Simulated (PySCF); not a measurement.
# C₄H₁₄AlBO: a tour of settings

Which settings matter for C₄H₁₄AlBO (`CB(C)C[O+](C)[AlH3-]`)?

Computed with PySCF 2.14.0, with density-fitted response routines of our own, on a single molecule in the gas phase. Atoms count from 0, in the outputs and in this text.

## 1. The molecule as given

21 atoms, charge 0, multiplicity 1; geometry from: GFN2-xTB.

Bonds of the start (Å): C0–B1 1.57, B1–C2 1.57, B1–C3 1.59, C3–O4 1.43, O4–C5 1.41, O4–Al6 1.86, C0–H7 1.09, C0–H8 1.09, C0–H9 1.09, C2–H10 1.09, C2–H11 1.09, C2–H12 1.09, C3–H13 1.10, C3–H14 1.10, C5–H15 1.09, C5–H16 1.09, C5–H17 1.09, Al6–H18 1.58, Al6–H19 1.58, Al6–H20 1.58.

## 2. Shielding tensors: PBE0/pcSseg-1

The job: settings as JSON, then the geometry in Å.

```
{"job": {"kind": "nmr", "xc": "PBE0", "basis": "pcSseg-1"}, "charge": 0, "multiplicity": 1}
C     -2.324622     1.100091    -0.867876
B     -1.189737     0.315438    -0.113146
C     -1.532547    -0.788993     0.949312
C      0.313188     0.628256    -0.517431
O      1.344078    -0.008714     0.245773
C      1.565001     0.559944     1.513269
Al     2.095628    -1.468016    -0.633813
H     -2.690176     0.473883    -1.682327
H     -1.998367     2.035528    -1.315489
H     -3.189812     1.305050    -0.241844
H     -0.739407    -1.529093     1.050158
H     -2.456796    -1.312588     0.714663
H     -1.684118    -0.346226     1.935068
H      0.450828     0.218242    -1.529673
H      0.547753     1.698296    -0.592499
H      2.345572    -0.034852     1.985911
H      0.656567     0.531622     2.119237
H      1.901818     1.596936     1.415396
H      0.813841    -2.341283    -0.933113
H      2.704903    -0.713805    -1.884702
H      3.057483    -1.902772     0.537358
```

Method: GIAO PBE0/pcSseg-1 NMR shielding, non-relativistic, gas phase.

On the command line:

```sh
$ OMP_NUM_THREADS=1 python probes_run.py task.json out
```

This one command runs all jobs of the session in turn.

The program printed:

```text
coarse grid: 16824 points
cycle   1  E = -502.7416581935  dE =  4.137e-01  |g| = 5.528e-01  |ddm| = 3.755e+00
cycle   2  E = -502.7303391625  dE =  1.132e-02  |g| = 6.266e-01  |ddm| = 9.223e-01
cycle   3  E = -502.8118171505  dE = -8.148e-02  |g| = 9.541e-02  |ddm| = 5.213e-01
cycle   4  E = -502.8131870008  dE = -1.370e-03  |g| = 3.464e-02  |ddm| = 7.954e-02
cycle   5  E = -502.8134417505  dE = -2.547e-04  |g| = 4.672e-03  |ddm| = 2.941e-02
cycle   6  E = -502.8134463951  dE = -4.645e-06  |g| = 1.110e-03  |ddm| = 5.042e-03
final grid: 154352 points
cycle   7  E = -502.8622161459  dE = -4.962e-05  |g| = 1.198e-02  |ddm| = 3.368e-02
cycle   8  E = -502.8621976360  dE =  1.851e-05  |g| = 1.589e-02  |ddm| = 1.743e-02
cycle   9  E = -502.8622452016  dE = -4.757e-05  |g| = 1.653e-03  |ddm| = 1.011e-02
cycle  10  E = -502.8622457630  dE = -5.615e-07  |g| = 1.487e-04  |ddm| = 1.434e-03
cycle  11  E = -502.8622457676  dE = -4.566e-09  |g| = 5.238e-05  |ddm| = 2.080e-04
cycle  12  E = -502.8622457682  dE = -6.125e-10  |g| = 1.027e-05  |ddm| = 5.999e-05
converged SCF energy = -502.8622457682

GIAO shielding tensors (ppm)
atom      isotropic    diamagn.    paramagn.     s11        s22        s33       span
  0 C      175.357     253.623     -78.266    152.844    182.855    190.373     37.529
  1 B       11.439     189.527    -178.088    -51.921    -31.572    117.810    169.732
  2 C      175.411     255.021     -79.610    152.119    180.292    193.823     41.704
  3 C      105.071     253.806    -148.734     72.698     85.115    157.402     84.704
  4 O      335.081     402.480     -67.399    295.697    328.208    381.337     85.640
  5 C      124.416     245.673    -121.257     91.851     98.044    183.353     91.502
  6 Al     408.499     796.464    -387.965    377.023    405.158    443.316     66.292
  7 H       31.077      29.868       1.209     27.579     28.508     37.144      9.565
  8 H       30.901      31.278      -0.377     26.719     30.191     35.793      9.074
  9 H       30.587      29.624       0.963     26.633     29.384     35.742      9.109
 10 H       29.836      33.764      -3.927     25.066     29.839     34.604      9.538
 11 H       30.461      30.835      -0.373     26.547     28.904     35.933      9.386
 12 H       31.184      31.061       0.124     26.751     29.834     36.968     10.217
 13 H       26.759      33.023      -6.264     21.648     26.608     32.021     10.373
 14 H       27.586      33.321      -5.735     23.141     26.122     33.493     10.352
 15 H       27.229      29.572      -2.343     23.017     25.525     33.146     10.129
 16 H       28.200      31.899      -3.700     23.225     28.246     33.127      9.902
 17 H       28.307      29.741      -1.434     24.570     25.722     34.630     10.060
 18 H       27.515      31.439      -3.925     23.800     27.849     30.894      7.094
 19 H       27.349      30.455      -3.106     23.935     26.232     31.880      7.945
 20 H       27.525      30.838      -3.312     24.085     26.462     32.030      7.945
```

It took 29 s on 1 thread of Arm Neoverse V1, shared host; peak memory 0.88 GiB.

The references, computed at this level on geometries of the same kind, shield at (ppm): ¹H TMS 31.72, ¹³C TMS 186.9, ¹⁷O H2O 336.1, ¹¹B BF3·OEt2 100.1, ²⁷Al AlH4- 490.0. Their shielding less the atom's gives the shift. The references are single molecules in the gas phase, so shifts against H2O, NH3, PH3, H3PO4 or CFCl3 are not on the usual liquid scales and can be off by tens of ppm. Shifts against hydride references such as AlH4− lie on their own scale. Atoms listed in one row are averaged.

```tsv
atoms	environment	σ (ppm)	δ (ppm)
C3	sp3 CH2 bonded to B and O	105.1	81.9
C5	methyl carbon bonded to O	124.4	62.5
C0, C2	methyl carbon bonded to B	175.4	11.5
H13, H14	hydrogen on an sp3 CH2 bonded to B and O	27.17	4.54
H18, H19, H20	hydrogen on an aluminium bonded to O	27.46	4.25
H15, H16, H17	hydrogen on a methyl carbon bonded to O	27.91	3.80
H7, H8, H9, H10, H11, H12	hydrogen on a methyl carbon bonded to B	30.67	1.04
B1	boron bonded to 3 C	11.4	88.6
O4	donor oxygen of a Lewis adduct	335.1	1.0
Al6	aluminium bonded to O, 3 H	408.5	81.5
```

The run also stored atomic charges by several schemes (e):

```tsv
atoms	Mulliken	IAO	Hirshfeld	ESP fit
C0, C2	-0.51	-0.58	-0.19	-0.69
B1	0.39	0.34	0.22	0.70
C3	-0.11	-0.20	-0.04	-0.33
O4	-0.65	-0.32	-0.04	-0.05
C5	0.00	-0.20	-0.01	-0.37
Al6	0.72	0.48	0.29	0.74
```

Mayer bond orders: C0–B1 1.06, B1–C2 1.08, B1–C3 0.99, C3–O4 0.75, O4–C5 0.85, O4–Al6 0.31.

## 3. Ultraviolet spectrum: PBE0/def2-SVPD

Settings changed since step 2:

```diff
@@ -1,2 +1,2 @@
-{"job": {"kind": "nmr", "xc": "PBE0", "basis": "pcSseg-1"}, "charge": 0, "multiplicity": 1}
+{"job": {"kind": "uv", "xc": "PBE0", "basis": "def2-SVPD", "nstates": 6, "ntriplets": 2}, "charge": 0, "multiplicity": 1}
 C     -2.324622     1.100091    -0.867876
```

Level: TDDFT PBE0/def2-SVPD, vertical, gas phase, core orbitals frozen in the response.

The program printed:

```text
coarse grid: 16824 points
cycle   1  E = -502.5062478029  dE =  3.593e-01  |g| = 5.297e-01  |ddm| = 6.731e+00
cycle   2  E = -502.4956826776  dE =  1.057e-02  |g| = 6.002e-01  |ddm| = 1.612e+00
cycle   3  E = -502.5738634044  dE = -7.818e-02  |g| = 9.469e-02  |ddm| = 7.723e-01
cycle   4  E = -502.5753073518  dE = -1.444e-03  |g| = 3.558e-02  |ddm| = 1.283e-01
cycle   5  E = -502.5755875748  dE = -2.802e-04  |g| = 4.701e-03  |ddm| = 4.661e-02
cycle   6  E = -502.5755928387  dE = -5.264e-06  |g| = 1.189e-03  |ddm| = 1.142e-02
final grid: 154352 points
cycle   7  E = -502.6519583840  dE = -6.964e-05  |g| = 1.112e-02  |ddm| = 2.051e-01
cycle   8  E = -502.6519420559  dE =  1.633e-05  |g| = 1.468e-02  |ddm| = 3.337e-02
cycle   9  E = -502.6519854164  dE = -4.336e-05  |g| = 1.603e-03  |ddm| = 1.570e-02
cycle  10  E = -502.6519859668  dE = -5.504e-07  |g| = 2.187e-04  |ddm| = 2.191e-03
cycle  11  E = -502.6519859771  dE = -1.028e-08  |g| = 6.562e-05  |ddm| = 6.773e-04
cycle  12  E = -502.6519859782  dE = -1.131e-09  |g| = 1.117e-05  |ddm| = 1.758e-04
cycle  13  E = -502.6519859782  dE = -3.445e-11  |g| = 2.931e-06  |ddm| = 2.683e-05
converged SCF energy = -502.6519859782

Static polarisability (au): isotropic 98.887, principal 90.629 95.982 110.050

Singlet excitations
state   eV       nm        f      main configurations
  1   5.1171    242.3   0.01079   H->L 0.93
  2   5.4076    229.3   0.00600   H-1->L 0.93
  3   6.0616    204.5   0.00262   H-2->L 0.95
  4   6.2351    198.8   0.02663   H->L+1 0.79, H->L+2 0.18
  5   6.4440    192.4   0.02413   H-1->L+1 0.67, H-1->L+2 0.19, H-3->L 0.11
  6   6.4584    192.0   0.00176   H-3->L 0.85, H-1->L+1 0.09

Triplet excitations (Tamm-Dancoff, eV): 5.0251 5.3226
```

Wall time 49 s (1 thread of Arm Neoverse V1, shared host); peak memory 1 GiB.

The orbitals next to the gap, with their largest atomic shares:

```tsv
orbital	eV	atoms
HOMO−3	-9.40	C0 24 %, B1 24 %, C2 24 %
HOMO−2	-8.77	O4 27 %, C3 20 %, B1 16 %
HOMO−1	-7.34	H20 36 %, Al6 35 %, H18 12 %
HOMO	-7.16	Al6 34 %, H19 30 %, H18 23 %
LUMO	-1.08	B1 42 %, C3 12 %, C2 12 %
LUMO+1	-0.02	B1 30 %, C5 8 %, Al6 8 %
LUMO+2	0.61	Al6 33 %, O4 7 %, H18 6 %
```

With each of the 6 states as a Gaussian band of 0.4 eV half-width at 1/e, the curve within the window shown has maxima at 237 nm (ε 610), 196 nm (ε 2,100) L/(mol cm). Beyond the last state computed it falls off for lack of states. The curve at chosen wavelengths:

```json
{"nm": "183", "ε (L/mol/cm)": "767"}
{"nm": "187", "ε (L/mol/cm)": "1331"}
{"nm": "190", "ε (L/mol/cm)": "1724"}
{"nm": "194", "ε (L/mol/cm)": "2028"}
{"nm": "198", "ε (L/mol/cm)": "1987"}
{"nm": "201", "ε (L/mol/cm)": "1763"}
{"nm": "205", "ε (L/mol/cm)": "1334"}
{"nm": "208", "ε (L/mol/cm)": "1010"}
{"nm": "212", "ε (L/mol/cm)": "673"}
{"nm": "216", "ε (L/mol/cm)": "482"}
{"nm": "219", "ε (L/mol/cm)": "426"}
{"nm": "223", "ε (L/mol/cm)": "435"}
{"nm": "227", "ε (L/mol/cm)": "493"}
{"nm": "230", "ε (L/mol/cm)": "543"}
{"nm": "234", "ε (L/mol/cm)": "593"}
{"nm": "238", "ε (L/mol/cm)": "606"}
{"nm": "241", "ε (L/mol/cm)": "590"}
{"nm": "245", "ε (L/mol/cm)": "535"}
{"nm": "249", "ε (L/mol/cm)": "455"}
{"nm": "252", "ε (L/mol/cm)": "387"}
{"nm": "256", "ε (L/mol/cm)": "297"}
{"nm": "259", "ε (L/mol/cm)": "234"}
{"nm": "263", "ε (L/mol/cm)": "163"}
{"nm": "267", "ε (L/mol/cm)": "109"}
{"nm": "270", "ε (L/mol/cm)": "78"}
{"nm": "274", "ε (L/mol/cm)": "48"}
```

Further results of this job:

```tsv
property	computed
dipole moment (D)	5.46
polarisability (Å³)	14.65
HOMO–LUMO gap (eV)	6.08
−ε(HOMO) (eV)	7.16
```

(Continued in part 2 of 4.)
